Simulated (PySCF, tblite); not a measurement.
# CH₂Cl₄F₂, a solvent cluster: infrared bands, interaction energy, NMR shifts and core binding energies

Wanted: the infrared bands, interaction energy, NMR shifts and core binding energies for `ClC(Cl)(Cl)Cl` with 2 × `F`.

Programs: tblite 0.8.0 and PySCF 2.14.0. All values are calculated, for the isolated system unless a continuum is named. Atoms count from 0, parts from 1.

## 1. The system as given

9 atoms, charge 0, multiplicity 1; geometry: rigid parts in contact. Parts: 1 = atoms 0–4, `ClC(Cl)(Cl)Cl`, charge 0; 2 = atoms 5–6, `F`, charge 0; 3 = atoms 7–8, `F`, charge 0.

## 2. Bringing the parts together with GFN2-xTB

What the job is given:

```
{"job": {"kind": "dock", "xc": "GFN2-xTB", "basis": "xTB"}, "charge": 0, "multiplicity": 1, "parts": [{"atoms": "0-4", "charge": 0, "multiplicity": 1}, {"atoms": "5-6", "charge": 0, "multiplicity": 1}, {"atoms": "7-8", "charge": 0, "multiplicity": 1}]}
Cl     1.316664    -1.156069    -0.079105
C     -0.003514    -0.000390     0.004259
Cl     0.648536     1.630488    -0.282533
Cl    -1.208040    -0.399300    -1.241087
Cl    -0.760614    -0.062591     1.610727
F      2.451886    -3.678109     1.503722
H      1.952133    -2.886629     1.425928
F      3.400470    -3.332099    -0.983932
H      3.431014    -3.808691    -0.177064
```

Method: GFN2-xTB search for minima from random contacts, gas phase.

Started as:

```console
$ OMP_NUM_THREADS=1 python cluster_run.py task.json out
```

This one command runs all jobs of the session in turn.

Log:

```text
step      E/eV     max force
  0    -837.52811    0.111
  1    -837.52897    0.088
  2    -837.53057    0.080
  3    -837.53095    0.084
  4    -837.53313    0.088
  5    -837.53398    0.098
  6    -837.53485    0.097
  7    -837.53580    0.143
  8    -837.53728    0.159
  9    -837.53842    0.104
 10    -837.53892    0.046
 11    -837.53909    0.040
 12    -837.53926    0.043
 13    -837.53955    0.069
 14    -837.53996    0.080
 15    -837.54042    0.082
 16    -837.54082    0.059
 17    -837.54108    0.042
 18    -837.54131    0.046
 19    -837.54162    0.058
 20    -837.54229    0.085
 21    -837.54294    0.081
 22    -837.54346    0.060
 23    -837.54371    0.046
 24    -837.54385    0.043
 25    -837.54401    0.044
 26    -837.54429    0.057
 27    -837.54489    0.071
 28    -837.54557    0.066
 29    -837.54604    0.065
 30    -837.54636    0.079
 31    -837.54674    0.053
 32    -837.54707    0.054
 33    -837.54728    0.060
 34    -837.54753    0.074
 35    -837.54787    0.076
 36    -837.54848    0.077
 37    -837.54937    0.093
 38    -837.55055    0.104
 39    -837.55189    0.087
 40    -837.55308    0.069
 41    -837.55289    0.397
 42    -837.55244    0.380
 43    -837.55447    0.104
 44    -837.55493    0.115
 45    -837.55577    0.117
 46    -837.55642    0.097
 47    -837.55896    0.091
 48    -837.56041    0.109
 49    -837.56215    0.109
 50    -837.56306    0.165
 51    -837.56369    0.172
 52    -837.56449    0.181
 53    -837.56597    0.172
 54    -837.56775    0.288
 55    -837.56958    0.118
 56    -837.56978    0.487
 57    -837.57228    0.088
 58    -837.57319    0.067
 59    -837.57487    0.405
 60    -837.57674    0.115
 61    -837.57912    0.096
 62    -837.57996    0.450
 63    -837.58200    0.092
 64    -837.58337    0.073
 65    -837.58349    0.485
 66    -837.58539    0.063
 67    -837.58631    0.072
 68    -837.58720    0.426
 69    -837.58868    0.069
 70    -837.58974    0.069
 71    -837.59037    0.427
 72    -837.59179    0.036
 73    -837.59255    0.055
 74    -837.59180    0.451
 75    -837.59357    0.035
 76    -837.59402    0.053
 77    -837.59352    0.421
 78    -837.59486    0.030
 79    -837.59519    0.051
 80    -837.59491    0.317
 81    -837.59573    0.041
 82    -837.59593    0.051
 83    -837.59604    0.233
 84    -837.59645    0.040
 85    -837.59666    0.039
 86    -837.59656    0.289
 87    -837.59730    0.042
 88    -837.59755    0.028
 89    -837.59654    0.383
 90    -837.59786    0.033
 91    -837.59804    0.031
 92    -837.59706    0.389
 93    -837.59837    0.032
 94    -837.59855    0.033
 95    -837.59742    0.421
 96    -837.59894    0.032
 97    -837.59917    0.036
 98    -837.59839    0.411
 99    -837.59973    0.031
100    -837.59999    0.042
101    -837.60018    0.239
102    -837.60062    0.048
103    -837.60078    0.039
104    -837.60113    0.048
105    -837.60124    0.023
106    -837.60135    0.020
107    -837.60141    0.025
108    -837.60146    0.019
109    -837.60150    0.020
110    -837.60154    0.029
111    -837.60159    0.039
112    -837.60171    0.054
113    -837.60185    0.057
114    -837.60201    0.045
115    -837.60222    0.048
116    -837.60253    0.029
117    -837.60267    0.125
118    -837.60295    0.051
119    -837.60308    0.021
120    -837.60322    0.043
121    -837.60330    0.043
122    -837.60335    0.034
123    -837.60342    0.018
124    -837.60350    0.022
125    -837.60359    0.022
126    -837.60367    0.020
127    -837.60375    0.022
128    -837.60387    0.029
129    -837.60401    0.047
130    -837.60416    0.047
131    -837.60431    0.057
132    -837.60442    0.037
133    -837.60456    0.128
134    -837.60482    0.043
135    -837.60514    0.021
136    -837.60561    0.194
137    -837.60596    0.031
138    -837.60632    0.030
139    -837.60617    0.302
140    -837.60683    0.024
141    -837.60707    0.026
142    -837.60694    0.284
143    -837.60749    0.030
144    -837.60769    0.035
145    -837.60777    0.259
146    -837.60822    0.040
147    -837.60848    0.044
148    -837.60883    0.230
149    -837.60926    0.040
150    -837.60960    0.036
151    -837.60971    0.227
152    -837.61011    0.033
153    -837.61032    0.036
154    -837.61040    0.217
155    -837.61078    0.032
156    -837.61099    0.032
157    -837.61122    0.179
158    -837.61155    0.031
159    -837.61170    0.030
160    -837.61173    0.119
161    -837.61187    0.031
162    -837.61190    0.031
163    -837.61204    0.060
164    -837.61212    0.047
165    -837.61232    0.041
166    -837.61256    0.043
167    -837.61282    0.054
168    -837.61310    0.063
169    -837.61325    0.227
170    -837.61409    0.136
171    -837.61496    0.124
172    -837.61652    0.377
173    -837.61751    0.088
174    -837.61821    0.130
175    -837.61861    0.225
176    -837.61908    0.169
177    -837.62014    0.186
178    -837.62169    0.060
179    -837.62074    0.500
180    -837.62319    0.061
181    -837.62390    0.064
182    -837.62413    0.333
183    -837.62518    0.058
184    -837.62567    0.052
185    -837.62635    0.179
186    -837.62671    0.045
187    -837.62687    0.037
188    -837.62710    0.024
189    -837.62718    0.022
190    -837.62726    0.019
191    -837.62729    0.015
192    -837.62732    0.011

distinct minima (kcal/mol above the lowest): 0.00 0.28 0.80
binding energy -9.169 kcal/mol
```

Step by step:

| step | energy from step 0 (eV) | largest force (eV/Å) |
| --- | --- | --- |
| 0 | 0.0000 | 0.1113 |
| 8 | -0.0092 | 0.1595 |
| 16 | -0.0127 | 0.0592 |
| 24 | -0.0157 | 0.0432 |
| 32 | -0.0190 | 0.0537 |
| 40 | -0.0250 | 0.0692 |
| 48 | -0.0323 | 0.1088 |
| 56 | -0.0417 | 0.4878 |
| 64 | -0.0553 | 0.0728 |
| 72 | -0.0637 | 0.0359 |
| 80 | -0.0668 | 0.3163 |
| 88 | -0.0694 | 0.0272 |
| 96 | -0.0708 | 0.0319 |
| 104 | -0.0730 | 0.0482 |
| 112 | -0.0736 | 0.0542 |
| 120 | -0.0751 | 0.0427 |
| 128 | -0.0758 | 0.0292 |
| 136 | -0.0775 | 0.1942 |
| 144 | -0.0796 | 0.0352 |
| 152 | -0.0820 | 0.0336 |
| 160 | -0.0836 | 0.1191 |
| 168 | -0.0850 | 0.0625 |
| 176 | -0.0910 | 0.1691 |
| 184 | -0.0976 | 0.0517 |
| 192 | -0.0992 | 0.0114 |

Distances of close pairs at the start and the end, largest changes first:

| bond | before (Å) | after (Å) | change (Å) |
| --- | --- | --- | --- |
| Cl0–C1 | 1.757 | 1.785 | +0.028 |
| C1–Cl2 | 1.780 | 1.772 | -0.008 |
| C1–Cl3 | 1.778 | 1.771 | -0.006 |
| C1–Cl4 | 1.777 | 1.771 | -0.006 |
| F5–H6 | 0.939 | 0.944 | +0.005 |
| F7–H8 | 0.938 | 0.940 | +0.002 |

Contacts between the parts in the structure taken on (a selection, picked against the atoms' radii; other short pairs can be missing):

| atoms | distance (Å) | kind (by distance and angle) | angle (°) |
| --- | --- | --- | --- |
| H8···F5 | 1.79 | hydrogen bond | 157 |
| H6···Cl0 | 2.15 | hydrogen bond | 167 |

Minima and a leading contact of each: 0.00 kcal/mol, H8···F5 1.79 Å (hydrogen bond); 0.28 kcal/mol, H8···F5 1.80 Å (hydrogen bond); 0.80 kcal/mol, H8···F5 1.81 Å (hydrogen bond).

## 3. Infrared spectrum: GFN2-xTB

What the job is given:

```
{"job": {"kind": "ir", "xc": "GFN2-xTB", "basis": "xTB"}, "charge": 0, "multiplicity": 1, "parts": [{"atoms": "0-4", "charge": 0, "multiplicity": 1}, {"atoms": "5-6", "charge": 0, "multiplicity": 1}, {"atoms": "7-8", "charge": 0, "multiplicity": 1}]}
Cl     1.470812    -0.089191    -0.991847
C      0.096192    -0.241122     0.136149
Cl    -0.241863     1.355608     0.826525
Cl    -1.317335    -0.815586    -0.763925
Cl     0.506400    -1.385794     1.424376
F      3.109549    -2.640475    -0.451573
H      2.718904    -1.822200    -0.713952
F      2.197926    -4.212190     1.513452
H      2.687950    -3.842439     0.801710
```

Level: GFN2-xTB harmonic vibrations, gas phase.

Log:

```text
mode    cm-1     km/mol
  1       1.9      0.93
  2      14.8      0.72
  3      37.9      7.04
  4      40.5      1.44
  5     120.5      7.45
  6     184.9      0.22
  7     189.0      0.05
  8     205.2      1.98
  9     271.5      9.92
 10     273.4      4.43
 11     276.6     26.64
 12     325.5      7.68
 13     359.2    143.77
 14     445.1     16.02
 15     507.9    383.13
 16     516.1    697.99
 17     611.0      0.18
 18     634.3      0.31
 19     639.1      3.01
 20    3495.8    522.62
 21    3633.8    200.70
```

The strongest bands and the atoms that carry them:

| cm⁻¹ | km/mol | atoms |
| --- | --- | --- |
| 277 | 26.6 | Cl4 35 %, Cl2 25 %, Cl0 22 %, Cl3 12 % |
| 359 | 143.8 | H6 73 %, H8 17 % |
| 508 | 383.1 | H8 74 %, H6 22 % |
| 516 | 698.0 | H8 76 %, H6 18 % |
| 3496 | 522.6 | H6 93 % |
| 3634 | 200.7 | H8 93 % |

Strongest bands of the parts alone (cm⁻¹, km/mol): part 1: 272 (12), 272 (12), 272 (12); part 2: 3763 (72); part 3: 3763 (72).

On forming the cluster at 298.15 K and 1 atm (harmonic, kcal/mol): zero-point energy +2.43, all enthalpy terms beyond the electronic energy +2.05, −TΔS +14.04.

## 4. Interaction energy: PBE0-D3(BJ)/def2-SVPD

What the job is given:

```
{"job": {"kind": "inter", "xc": "PBE0", "basis": "def2-SVPD", "disp": "d3bj", "pairs": true}, "charge": 0, "multiplicity": 1, "parts": [{"atoms": "0-4", "charge": 0, "multiplicity": 1}, {"atoms": "5-6", "charge": 0, "multiplicity": 1}, {"atoms": "7-8", "charge": 0, "multiplicity": 1}]}
Cl     1.470812    -0.089191    -0.991847
C      0.096192    -0.241122     0.136149
Cl    -0.241863     1.355608     0.826525
Cl    -1.317335    -0.815586    -0.763925
Cl     0.506400    -1.385794     1.424376
F      3.109549    -2.640475    -0.451573
H      2.718904    -1.822200    -0.713952
F      2.197926    -4.212190     1.513452
H      2.687950    -3.842439     0.801710
```

With the program's defaults for keys left out, this is: PBE0-D3(BJ)/def2-SVPD interaction energy, counterpoise and uncorrected, gas phase.

Log:

```text
part 1, own basis, geometry of the cluster
coarse grid: 7584 points
cycle   1  E = -1877.3457560345  dE =  6.757e-01  |g| = 6.730e-01  |ddm| = 2.912e+00
cycle   2  E = -1876.9751352703  dE =  3.706e-01  |g| = 1.477e+00  |ddm| = 1.952e+00
cycle   3  E = -1877.4637452383  dE = -4.886e-01  |g| = 5.058e-02  |ddm| = 1.385e+00
cycle   4  E = -1877.4642477551  dE = -5.025e-04  |g| = 1.880e-02  |ddm| = 8.365e-02
cycle   5  E = -1877.4643444546  dE = -9.670e-05  |g| = 9.330e-04  |ddm| = 2.813e-02
cycle   6  E = -1877.4643446965  dE = -2.419e-07  |g| = 3.920e-04  |ddm| = 2.368e-03
final grid: 58192 points
cycle   7  E = -1877.6504662340  dE = -9.895e-06  |g| = 3.647e-03  |ddm| = 2.140e-02
cycle   8  E = -1877.6504605770  dE =  5.657e-06  |g| = 6.043e-03  |ddm| = 1.054e-02
cycle   9  E = -1877.6504695112  dE = -8.934e-06  |g| = 7.651e-04  |ddm| = 6.342e-03
cycle  10  E = -1877.6504696457  dE = -1.345e-07  |g| = 5.874e-05  |ddm| = 1.034e-03
cycle  11  E = -1877.6504696466  dE = -8.986e-10  |g| = 1.888e-05  |ddm| = 1.128e-04
converged SCF energy = -1877.6504696466

part 2, own basis, geometry of the cluster
coarse grid: 1712 points
cycle   1  E = -100.2338308679  dE = -6.523e-02  |g| = 4.347e-01  |ddm| = 9.587e-01
cycle   2  E = -100.2026209402  dE =  3.121e-02  |g| = 6.372e-01  |ddm| = 5.935e-01
cycle   3  E = -100.2678107014  dE = -6.519e-02  |g| = 2.371e-02  |ddm| = 3.340e-01
cycle   4  E = -100.2678999291  dE = -8.923e-05  |g| = 2.702e-03  |ddm| = 1.568e-02
cycle   5  E = -100.2679009583  dE = -1.029e-06  |g| = 2.446e-04  |ddm| = 1.300e-03
final grid: 16976 points
cycle   6  E = -100.2782040395  dE = -1.011e-05  |g| = 1.845e-03  |ddm| = 9.426e-03
cycle   7  E = -100.2782035903  dE =  4.492e-07  |g| = 2.558e-03  |ddm| = 2.066e-03
cycle   8  E = -100.2782046210  dE = -1.031e-06  |g| = 3.225e-05  |ddm| = 1.323e-03
cycle   9  E = -100.2782046214  dE = -3.250e-10  |g| = 5.188e-06  |ddm| = 3.989e-05
converged SCF energy = -100.2782046214

part 3, own basis, geometry of the cluster
coarse grid: 1712 points
cycle   1  E = -100.2336099131  dE = -6.273e-02  |g| = 4.340e-01  |ddm| = 9.622e-01
cycle   2  E = -100.2030094874  dE =  3.060e-02  |g| = 6.336e-01  |ddm| = 5.912e-01
cycle   3  E = -100.2673720296  dE = -6.436e-02  |g| = 2.367e-02  |ddm| = 3.325e-01
cycle   4  E = -100.2674608580  dE = -8.883e-05  |g| = 2.649e-03  |ddm| = 1.563e-02
cycle   5  E = -100.2674618449  dE = -9.869e-07  |g| = 2.418e-04  |ddm| = 1.277e-03
final grid: 16976 points
cycle   6  E = -100.2783833828  dE = -1.118e-05  |g| = 1.490e-03  |ddm| = 9.691e-03
cycle   7  E = -100.2783831244  dE =  2.583e-07  |g| = 2.044e-03  |ddm| = 1.657e-03
cycle   8  E = -100.2783837832  dE = -6.587e-07  |g| = 3.456e-05  |ddm| = 1.066e-03
cycle   9  E = -100.2783837836  dE = -3.960e-10  |g| = 8.357e-06  |ddm| = 4.827e-05
converged SCF energy = -100.2783837836

part 1, own basis, relaxed alone
coarse grid: 7584 points
cycle   1  E = -1877.3487874910  dE =  6.989e-01  |g| = 6.667e-01  |ddm| = 2.924e+00
cycle   2  E = -1876.9942219510  dE =  3.546e-01  |g| = 1.450e+00  |ddm| = 1.935e+00
cycle   3  E = -1877.4640193693  dE = -4.698e-01  |g| = 4.868e-02  |ddm| = 1.370e+00
cycle   4  E = -1877.4644758471  dE = -4.565e-04  |g| = 1.886e-02  |ddm| = 8.329e-02
cycle   5  E = -1877.4645731386  dE = -9.729e-05  |g| = 8.298e-04  |ddm| = 2.830e-02
cycle   6  E = -1877.4645733638  dE = -2.252e-07  |g| = 1.553e-04  |ddm| = 2.099e-03
final grid: 58192 points
cycle   7  E = -1877.6506330850  dE = -9.987e-06  |g| = 3.601e-03  |ddm| = 2.229e-02
cycle   8  E = -1877.6506277091  dE =  5.376e-06  |g| = 5.924e-03  |ddm| = 1.047e-02
cycle   9  E = -1877.6506362727  dE = -8.564e-06  |g| = 7.553e-04  |ddm| = 6.262e-03
cycle  10  E = -1877.6506364034  dE = -1.307e-07  |g| = 3.876e-05  |ddm| = 1.017e-03
cycle  11  E = -1877.6506364038  dE = -3.874e-10  |g| = 1.104e-05  |ddm| = 7.930e-05
converged SCF energy = -1877.6506364038

part 2, own basis, relaxed alone
coarse grid: 1712 points
cycle   1  E = -100.2352436925  dE = -5.797e-02  |g| = 4.337e-01  |ddm| = 9.690e-01
cycle   2  E = -100.2055780243  dE =  2.967e-02  |g| = 6.286e-01  |ddm| = 5.879e-01
cycle   3  E = -100.2687482726  dE = -6.317e-02  |g| = 2.348e-02  |ddm| = 3.301e-01
cycle   4  E = -100.2688355830  dE = -8.731e-05  |g| = 2.560e-03  |ddm| = 1.547e-02
cycle   5  E = -100.2688365011  dE = -9.181e-07  |g| = 2.362e-04  |ddm| = 1.243e-03
final grid: 16976 points
cycle   6  E = -100.2786325412  dE = -9.219e-06  |g| = 2.352e-03  |ddm| = 9.409e-03
cycle   7  E = -100.2786318079  dE =  7.333e-07  |g| = 3.239e-03  |ddm| = 2.656e-03
cycle   8  E = -100.2786334539  dE = -1.646e-06  |g| = 4.020e-05  |ddm| = 1.674e-03
cycle   9  E = -100.2786334542  dE = -3.739e-10  |g| = 8.220e-06  |ddm| = 3.896e-05
converged SCF energy = -100.2786334542

part 3, own basis, relaxed alone: E = -100.2786334542 (as before)

cluster
final grid: 92144 points
cycle   1  E = -2078.2203586076  dE = -1.562e-02  |g| = 5.693e-02  |ddm| = 1.185e+00
cycle   2  E = -2078.2205762760  dE = -2.177e-04  |g| = 5.375e-02  |ddm| = 1.538e-01
cycle   3  E = -2078.2213603316  dE = -7.841e-04  |g| = 1.008e-02  |ddm| = 7.549e-02
cycle   4  E = -2078.2213780848  dE = -1.775e-05  |g| = 4.658e-03  |ddm| = 1.326e-02
cycle   5  E = -2078.2213826127  dE = -4.528e-06  |g| = 1.847e-03  |ddm| = 6.192e-03
cycle   6  E = -2078.2213834140  dE = -8.014e-07  |g| = 4.703e-04  |ddm| = 2.358e-03
cycle   7  E = -2078.2213834551  dE = -4.106e-08  |g| = 9.920e-05  |ddm| = 4.411e-04
cycle   8  E = -2078.2213834572  dE = -2.120e-09  |g| = 1.735e-05  |ddm| = 1.231e-04
cycle   9  E = -2078.2213834573  dE = -6.912e-11  |g| = 6.516e-06  |ddm| = 2.783e-05
converged SCF energy = -2078.2213834573

part 1 in the basis of the cluster
final grid: 92144 points
cycle   1  E = -1877.6521792155  dE = -1.712e-03  |g| = 3.327e-03  |ddm| = 9.814e-01
cycle   2  E = -1877.6521810653  dE = -1.850e-06  |g| = 2.941e-03  |ddm| = 4.688e-02
cycle   3  E = -1877.6521825578  dE = -1.492e-06  |g| = 1.713e-03  |ddm| = 5.116e-03
cycle   4  E = -1877.6521832532  dE = -6.954e-07  |g| = 2.936e-04  |ddm| = 2.167e-03
cycle   5  E = -1877.6521832753  dE = -2.213e-08  |g| = 3.667e-05  |ddm| = 4.554e-04
cycle   6  E = -1877.6521832756  dE = -3.515e-10  |g| = 1.182e-05  |ddm| = 7.141e-05
converged SCF energy = -1877.6521832756

part 2 in the basis of the cluster
final grid: 92144 points
cycle   1  E = -100.2790476309  dE = -8.500e-04  |g| = 1.778e-03  |ddm| = 3.991e-01
cycle   2  E = -100.2790487275  dE = -1.097e-06  |g| = 7.307e-04  |ddm| = 1.589e-02
cycle   3  E = -100.2790487408  dE = -1.324e-08  |g| = 6.837e-04  |ddm| = 9.717e-04
cycle   4  E = -100.2790488140  dE = -7.317e-08  |g| = 1.309e-05  |ddm| = 4.377e-04
cycle   5  E = -100.2790488140  dE = -2.589e-11  |g| = 1.484e-06  |ddm| = 1.296e-05
converged SCF energy = -100.2790488140

part 3 in the basis of the cluster
final grid: 92144 points
cycle   1  E = -100.2788809365  dE = -4.997e-04  |g| = 1.165e-03  |ddm| = 2.203e-01
cycle   2  E = -100.2788814631  dE = -5.266e-07  |g| = 6.005e-04  |ddm| = 8.743e-03
cycle   3  E = -100.2788814892  dE = -2.606e-08  |g| = 4.496e-04  |ddm| = 6.591e-04
cycle   4  E = -100.2788815210  dE = -3.182e-08  |g| = 6.406e-06  |ddm| = 2.907e-04
cycle   5  E = -100.2788815210  dE = -7.645e-12  |g| = 1.043e-06  |ddm| = 8.232e-06
converged SCF energy = -100.2788815210

parts 1 and 2 in the basis of the cluster
final grid: 92144 points
cycle   1  E = -1977.9319990292  dE = -8.371e-03  |g| = 5.351e-02  |ddm| = 1.135e+00
cycle   2  E = -1977.9320420544  dE = -4.303e-05  |g| = 5.614e-02  |ddm| = 1.417e-01
cycle   3  E = -1977.9328266693  dE = -7.846e-04  |g| = 8.560e-03  |ddm| = 6.736e-02
cycle   4  E = -1977.9328397999  dE = -1.313e-05  |g| = 1.857e-03  |ddm| = 7.897e-03
cycle   5  E = -1977.9328403888  dE = -5.889e-07  |g| = 8.991e-04  |ddm| = 2.620e-03
cycle   6  E = -1977.9328405587  dE = -1.698e-07  |g| = 3.329e-04  |ddm| = 1.282e-03
cycle   7  E = -1977.9328405845  dE = -2.586e-08  |g| = 6.979e-05  |ddm| = 3.838e-04
cycle   8  E = -1977.9328405858  dE = -1.257e-09  |g| = 1.634e-05  |ddm| = 1.076e-04
cycle   9  E = -1977.9328405858  dE = -6.958e-11  |g| = 2.121e-06  |ddm| = 2.587e-05
converged SCF energy = -1977.9328405858

parts 1 and 3 in the basis of the cluster
final grid: 92144 points
cycle   1  E = -1977.9318622805  dE = -2.445e-03  |g| = 1.480e-02  |ddm| = 1.010e+00
cycle   2  E = -1977.9318322916  dE =  2.999e-05  |g| = 1.911e-02  |ddm| = 6.155e-02
cycle   3  E = -1977.9319238396  dE = -9.155e-05  |g| = 4.018e-03  |ddm| = 2.389e-02
cycle   4  E = -1977.9319276785  dE = -3.839e-06  |g| = 9.131e-04  |ddm| = 5.064e-03
cycle   5  E = -1977.9319278668  dE = -1.883e-07  |g| = 3.038e-04  |ddm| = 1.457e-03
cycle   6  E = -1977.9319278857  dE = -1.893e-08  |g| = 7.296e-05  |ddm| = 3.731e-04
cycle   7  E = -1977.9319278866  dE = -8.840e-10  |g| = 1.584e-05  |ddm| = 7.506e-05
converged SCF energy = -1977.9319278866

parts 2 and 3 in the basis of the cluster
final grid: 92144 points
cycle   1  E = -200.5646744584  dE = -6.070e-03  |g| = 2.212e-02  |ddm| = 4.769e-01
cycle   2  E = -200.5647545232  dE = -8.006e-05  |g| = 1.404e-02  |ddm| = 4.006e-02
cycle   3  E = -200.5647807179  dE = -2.619e-05  |g| = 6.161e-03  |ddm| = 1.163e-02
cycle   4  E = -200.5647865185  dE = -5.801e-06  |g| = 5.669e-04  |ddm| = 3.531e-03
cycle   5  E = -200.5647865795  dE = -6.100e-08  |g| = 2.346e-04  |ddm| = 5.380e-04
cycle   6  E = -200.5647865875  dE = -8.043e-09  |g| = 5.683e-05  |ddm| = 1.611e-04
cycle   7  E = -200.5647865881  dE = -5.162e-10  |g| = 4.249e-06  |ddm| = 3.470e-05
converged SCF energy = -200.5647865881

Interaction energy (kcal/mol)
  counterpoise       -8.437
  uncorrected       -10.362
  dispersion part    -1.366
  deformation         0.538
  binding            -7.900

Decomposition of the uncorrected value (kcal/mol)
  electrostatic     -11.378
  Pauli              12.828
  orbital           -10.447
  dispersion         -1.366

Charge of each part in the cluster: 0.032 -0.013 -0.019

Pairs (kcal/mol): 1-2 -1.799, 1-3 -0.928, 2-3 -4.492
  two-body sum -7.219, many-body rest -1.218
```

Run time: 50 s. Hardware: 1 thread of Intel Xeon Platinum 8375C at 2.90GHz, shared host; peak memory 0.6 GiB.

Contacts at this geometry (a selection, picked against the atoms' radii; other short pairs can be missing):

| atoms | distance (Å) | kind (by distance and angle) | angle (°) |
| --- | --- | --- | --- |
| H8···F5 | 1.79 | hydrogen bond | 157 |
| H6···Cl0 | 2.15 | hydrogen bond | 167 |

The decomposition goes in steps from the parts' own densities: electrostatics between them unchanged, then the rise on making their orbitals orthogonal (called Pauli here; it holds the exchange-correlation between the parts too, so it can be small or negative at long range), then orbital relaxation, then the dispersion term. Charges of the parts share the cluster's density out in proportion to the parts' own densities.

The SCF energies in the log hold no dispersion term; the tabulated energies do.

The parts:

| part | SMILES | deformation (kcal/mol) | HOMO alone (eV) | charge in the cluster (e) |
| --- | --- | --- | --- | --- |
| 1 | ClC(Cl)(Cl)Cl | 0.11 | -9.22 | 0.032 |
| 2 | F | 0.27 | -11.89 | -0.013 |
| 3 | F | 0.16 | -11.89 | -0.019 |

[end of part 1 of 3]
